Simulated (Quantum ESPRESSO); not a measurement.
# MgO2 (R-3m) in Quantum ESPRESSO: settings compared, part 3 of 3

Quantum ESPRESSO 7.5.

## 4. Phonons, rev-vdW-DF2

pw.in

```
&CONTROL
  calculation = 'scf'
  prefix = 'pwscf'
  outdir = './tmp'
  pseudo_dir = './pseudo'
  tprnfor = .true.
  tstress = .true.
  disk_io = 'low'
/
&SYSTEM
  ibrav = 0
  celldm(1) = 8
  nat = 3
  ntyp = 2
  ecutwfc = 55
  ecutrho = 440
  nbnd = 13
  input_dft = 'vdw-df2-b86r'
  occupations = 'smearing'
  smearing = 'fd'
  degauss = 0.00367493
/
&ELECTRONS
  conv_thr = 6d-10
  electron_maxstep = 120
  mixing_beta = 0.5
/
ATOMIC_SPECIES
Mg    24.3050 Mg.pbe-n-kjpaw_psl.0.3.0.UPF
O     15.9990 O.pbe-n-kjpaw_psl.0.1.UPF
CELL_PARAMETERS alat
  0.3790698519645   0.2188560810799   0.8253328948486
 -0.3790698519645   0.2188560810799   0.8253328948486
  0.0000000000000  -0.4377121621597   0.8253328948486
ATOMIC_POSITIONS crystal
Mg     0.0000000000    0.0000000000    0.0000000000
O      0.5712140000    0.5712140000    0.5712140000
O      0.4287860000    0.4287860000    0.4287860000
K_POINTS automatic
6 6 6 1 1 1
```

relax.in

```
&CONTROL
  calculation = 'vc-relax'
  prefix = 'pwscf'
  outdir = './tmp'
  pseudo_dir = './pseudo'
  tprnfor = .true.
  tstress = .true.
  disk_io = 'low'
  nstep = 40
  forc_conv_thr = 0.0001
  etot_conv_thr = 1d-06
/
&SYSTEM
  ibrav = 0
  celldm(1) = 8
  nat = 3
  ntyp = 2
  ecutwfc = 55
  ecutrho = 440
  nbnd = 13
  input_dft = 'vdw-df2-b86r'
  occupations = 'smearing'
  smearing = 'fd'
  degauss = 0.00367493
/
&ELECTRONS
  conv_thr = 6d-10
  electron_maxstep = 120
  mixing_beta = 0.5
/
&IONS
  ion_dynamics = 'bfgs'
/
&CELL
  cell_dynamics = 'bfgs'
  press = 0
  press_conv_thr = 0.2
/
ATOMIC_SPECIES
Mg    24.3050 Mg.pbe-n-kjpaw_psl.0.3.0.UPF
O     15.9990 O.pbe-n-kjpaw_psl.0.1.UPF
CELL_PARAMETERS alat
  0.3790698519701   0.2188560810766   0.8253328948486
 -0.3790698519701   0.2188560810766   0.8253328948486
  0.0000000000000  -0.4377121621532   0.8253328948486
ATOMIC_POSITIONS crystal
Mg     0.0000000000    0.0000000000    0.0000000000
O      0.5712140000    0.5712140000    0.5712140000
O      0.4287860000    0.4287860000    0.4287860000
K_POINTS automatic
6 6 6 1 1 1
```

scf2.in

```
&CONTROL
  calculation = 'scf'
  prefix = 'pwscf'
  outdir = './tmp'
  pseudo_dir = './pseudo'
  tprnfor = .true.
  tstress = .true.
  disk_io = 'low'
/
&SYSTEM
  ibrav = 0
  celldm(1) = 8
  nat = 3
  ntyp = 2
  ecutwfc = 55
  ecutrho = 440
  nbnd = 13
  input_dft = 'vdw-df2-b86r'
  occupations = 'fixed'
/
&ELECTRONS
  conv_thr = 1d-13
  electron_maxstep = 120
  mixing_beta = 0.5
  startingpot = 'file'
  startingwfc = 'file'
/
ATOMIC_SPECIES
Mg    24.3050 Mg.pbe-n-kjpaw_psl.0.3.0.UPF
O     15.9990 O.pbe-n-kjpaw_psl.0.1.UPF
CELL_PARAMETERS alat
  0.3758615892757   0.2170037897464   0.8224013657823
 -0.3758615892757   0.2170037897464   0.8224013657823
  0.0000000000000  -0.4340075794928   0.8224013657823
ATOMIC_POSITIONS crystal
Mg     0.0000000000    0.0000000000    0.0000000000
O      0.5713305136    0.5713305136    0.5713305136
O      0.4286694864    0.4286694864    0.4286694864
K_POINTS automatic
6 6 6 1 1 1
```

ph.in

```
phonons of MgO2
&INPUTPH
  prefix = 'pwscf'
  outdir = './tmp'
  tr2_ph = 1d-18
  fildyn = 'dyn'
  niter_ph = 90
  alpha_mix(1) = 0.7
  epsil = .true.
/
0.0000000000 0.0000000000 0.0000000000
```

dynmat.in

```
&INPUT
  fildyn = 'dyn'
  asr = 'crystal'
  lperm = .true.
  filout = 'dynmat.disp'
  fileig = 'dynmat.eig'
/
```

dynmat_lo.in

```
&INPUT
  fildyn = 'dyn'
  asr = 'crystal'
  filout = 'dynmat_lo.disp'
  fileig = 'dynmat_lo.eig'
  q(1) = 0
  q(2) = 0
  q(3) = 1
/
```

Potentials or basis: SSSP 1.3 efficiency PBE.

On the command line:

```console
OMP_NUM_THREADS=1 pw.x -in pw.in > pw.out
OMP_NUM_THREADS=1 pw.x -in relax.in > relax.out
OMP_NUM_THREADS=1 pw.x -in scf2.in > scf2.out
OMP_NUM_THREADS=1 ph.x -in ph.in > ph.out
OMP_NUM_THREADS=1 dynmat.x -in dynmat.in > dynmat.out
OMP_NUM_THREADS=1 dynmat.x -in dynmat_lo.in > dynmat_lo.out
```

pw.out:

```text
This program is part of the open-source Quantum ESPRESSO suite
     for quantum simulation of materials; please cite
         "P. Giannozzi et al., J. Phys.:Condens. Matter 21 395502 (2009);
         "P. Giannozzi et al., J. Phys.:Condens. Matter 29 465901 (2017);
         "P. Giannozzi et al., J. Chem. Phys. 152 154105 (2020);
     in publications or presentations arising from this work. More details at

     file Mg.pbe-n-kjpaw_psl.0.3.0.UPF: wavefunction(s)  3S renormalized
     file O.pbe-n-kjpaw_psl.0.1.UPF: wavefunction(s)  2P renormalized

     IMPORTANT: XC functional enforced from input :
     Exchange-correlation= VDW-DF2-B86R
                           (   1   4  26   0   2   0   0)
     Any further DFT definition will be discarded
     Please, verify this is what you really want

     Message from routine setup:
     using ibrav=0 with symmetry is DISCOURAGED, use correct ibrav instead

     G-vector sticks info
     --------------------
[... 295 lines left out ...]

          k = 0.0000-0.2538 0.3702 (  1450 PWs)   bands (ev):
[... 41 lines left out ...]
   -15.8525 -11.1426  -0.3943   0.5506   0.8651   4.0978   4.6212   7.5376
    10.7583  14.6031  17.0605  19.5693  20.4608

     the Fermi energy is     5.8649 ev

!    total energy              =    -116.78020529 Ry
     total all-electron energy =      -701.528199 Ry
     estimated scf accuracy    <          2.0E-10 Ry
     smearing contrib. (-TS)   =      -0.00000000 Ry
     internal energy E=F+TS    =    -116.78020529 Ry

     The total energy is F=E-TS. E is the sum of the following terms:
     one-electron contribution =     -25.78716683 Ry
     hartree contribution      =      21.58535780 Ry
     xc contribution           =     -16.64354107 Ry
     ewald contribution        =     -45.93387476 Ry
     one-center paw contrib.   =     -50.00098043 Ry

     convergence has been achieved in   8 iterations

     Forces acting on atoms (cartesian axes, Ry/au):

     atom    1 type  1   force =     0.00000000    0.00000000   -0.00000000
     atom    2 type  2   force =     0.00000000    0.00000000    0.00307319
     atom    3 type  2   force =     0.00000000    0.00000000   -0.00307319

     Total force =     0.004346     Total SCF correction =     0.000042

     Computing stress (Cartesian axis) and pressure

          total   stress  (Ry/bohr**3)                   (kbar)     P=      -23.54
  -0.00017757   0.00000000   0.00000000          -26.12        0.00        0.00
  -0.00000000  -0.00017757   0.00000000           -0.00      -26.12        0.00
  -0.00000000   0.00000000  -0.00012491           -0.00        0.00      -18.37

=------------------------------------------------------------------------------=
   JOB DONE.
=------------------------------------------------------------------------------=
```

Run time: 7.5 min. Hardware: 1 thread of AMD EPYC 9R45 (Zen 5), shared host; peak memory 0.32 GiB.

What came out:

- Free energy: -1588.8800 eV
- Relaxed volume: 10.18 Å³/atom
- Relaxed cell: a = 3.937 Å, b = 3.937 Å, c = 3.937 Å, α = 47.68°, β = 47.68°, γ = 47.68°
- Space group after relaxing (to 0.05 Å): R-3m (No. 166)
- Pressure after relaxing: 0.0 GPa
- Electronic dielectric tensor (diagonal): 2.73, 2.73, 4.02
- Born charges (mean of the diagonal): Mg +2.03; O -1.02 e
- Highest phonon frequency at Γ, LO-TO splitting left out: 916 cm⁻¹
- Static dielectric tensor (diagonal): 5.54, 5.54, 7.74

Step by step:
| step | energy change (eV) | largest force (eV/Å) | pressure (GPa) | volume (Å³) |
| --- | --- | --- | --- | --- |
| 1 | 0.0000 | 0.0790 | -2.35 | 31.17 |
| 2 | -0.0042 | 0.0238 | -0.95 | 30.80 |
| 3 | -0.0050 | 0.0238 | 0.01 | 30.54 |
| 4 | -0.0051 | 0.0109 | 0.03 | 30.54 |
| 5 | -0.0051 | 0.0078 | 0.01 | 30.54 |
| 6 | -0.0051 | 0.0005 | 0.00 | 30.54 |

Final structure:
```
CELL_PARAMETERS angstrom
1.59118 0.91867 3.48157
-1.59118 0.91867 3.48157
0.00000 -1.83734 3.48157
ATOMIC_POSITIONS crystal
Mg 0.00000 0.00000 0.00000
O 0.57133 0.57133 0.57133
O 0.42867 0.42867 0.42867
```

Levels at points of the mesh, in eV from the valence-band top:
```tsv
k point	band 5	band 6	band 7	band 8	band 9	band 10
(0.08, 0.08, 0.08)	-3.30	-0.70	-0.70	4.32	5.40	11.59
```

Phonon frequencies in cm⁻¹ (negative: imaginary):
```
              q point                    frequencies
(0.000, 0.000, 0.000)  4 4 8 305 305 370 409 409 916
```

Electronic dielectric tensor:
```
2.73 0.00 0.00
0.00 2.73 0.00
0.00 0.00 4.02
```

Born effective charge tensors (e):
atom 1, Mg
```
2.00 0.00 0.00
0.00 2.00 0.00
0.00 0.00 2.09
```
atom 2, O
```
-1.01  0.00  0.00
 0.00 -1.01  0.00
 0.00  0.00 -1.05
```
atom 3, O
```
-1.01  0.00  0.00
 0.00 -1.01  0.00
 0.00  0.00 -1.05
```

Optical modes at Γ, degenerate ones joined, polar ones without the macroscopic field:
```csv
cm⁻¹,components,symmetry,active in,"IR intensity, summed ((D/Å)²/amu)"
305,2,Eg,Raman,0.00
370,1,A2u,IR,7.28
409,2,Eu,IR,13.42
916,1,A1g,Raman,0.00
```

Zone-centre frequencies without and with the macroscopic field along z (cm⁻¹):
```csv
,optical modes in rising order
without,305 305 370 409 409 916
with the field,305 305 409 409 513 916
```

Static dielectric tensor, electrons and zone-centre modes:
```
5.54 0.00 0.00
0.00 5.54 0.00
0.00 0.00 7.74
```

Caveat: the potentials were made for another functional, which shifts forces and pressure.

## 5. The runs side by side

| level | rVV10 parameter b | pressure (GPa) |
| --- | --- | --- |
| PBE+D3(BJ) | - | 0.1 |
| rPW86PBE+rVV10 | 6.3 | 0.0 |
| rev-vdW-DF2 | - | 0.0 |

Alike in all rows: task phonons; potentials or basis SSSP 1.3 efficiency PBE; no spin polarisation; cell relaxed; k mesh 6 × 6 × 6, shifted; cutoff (eV) 748; smearing fermi-dirac 0.05 eV.

Caveats: the potentials were made for another functional, which shifts forces and pressure (some runs).

Total energies depend on the potentials used, so only differences within one code and one set of settings carry meaning.
